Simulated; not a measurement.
# CuF2: the cost of one run

Program: an electronic-structure code. Level of theory: DFT PBE+U (U_eff = 4 eV on Cu 3d), scalar-relativistic, plane waves, PAW. These are calculated values, not measurements.

The runs add the D3(BJ) dispersion term to the functional named.

## (1) Starting point

It takes space group P2_1/c (No. 14, monoclinic). The conventional cell has a = 3.320 Å, b = 4.540 Å, c = 5.343 Å, α = 90.00°, β = 121.44°, γ = 90.00°. Cu (site symmetry -1) has 4 F at 1.91 to 1.93 Å as nearest neighbours. Around F (site symmetry 1) lie 2 Cu at 1.91 to 1.93 Å.

Coordinates:

```xyz
6
Lattice="3.3200 0.0000 0.0000 0.0000 4.5400 0.0000 -2.7869 0.0000 4.5589" Properties=species:S:1:pos:R:3 pbc="T T T"
Cu    0.0000    0.0000    0.0000
Cu   -1.3934    2.2700    2.2795
F     0.0139    1.3620    1.3677
F     1.9127    3.6320    0.9118
F     0.5193    3.1780    3.1913
F    -1.3796    0.9080    3.6471
```

The moments start at Cu 1.00 μB.

## (2) First run, at the start cell

The input, input.yaml:

```yaml
crystal:
  lattice:
    - [3.32, 0.0, 0.0]
    - [0.0, 4.54, 0.0]
    - [-2.7868682953, 0.0, 4.5589330534]
  atoms:
    - { symbol: Cu, position: [0.0, 0.0, 0.0], spin: 1.0 }
    - { symbol: Cu, position: [0.0, 0.5, 0.5], spin: 1.0 }
    - { symbol: F, position: [0.256, 0.3, 0.3] }
    - { symbol: F, position: [0.744, 0.8, 0.2] }
    - { symbol: F, position: [0.744, 0.7, 0.7] }
    - { symbol: F, position: [0.256, 0.2, 0.8] }
basis:
  ecutwfc: 420
  ecutrho_ratio: 4
kpoints:
  mp_grid: { grid: [5, 3, 3] }
hamiltonian:
  xc: pbe
  hubbard: { sites: [{ species: Cu, l: d, u_eff: 4.0 }] }
  dispersion: d3bj
scf:
  occupations: { method: gaussian, width: 0.05 }
output:
  forces: true
  stress: true
  eigenvalues: true
  populations: true
  hubbard: { sites: [{ species: Cu, l: d }] }
magnetization:
  spin_polarized: true
```

Run with:

```
dft run input.yaml --threads 8 --pin off --max-ram 22528MiB --backend cpu --events-out ev --progress --plain --runs-dir out
```

What time and memory should one allow on 8 threads of Arm Neoverse V2, shared host?

About 1.8 s, with a peak of 0.46 GiB.
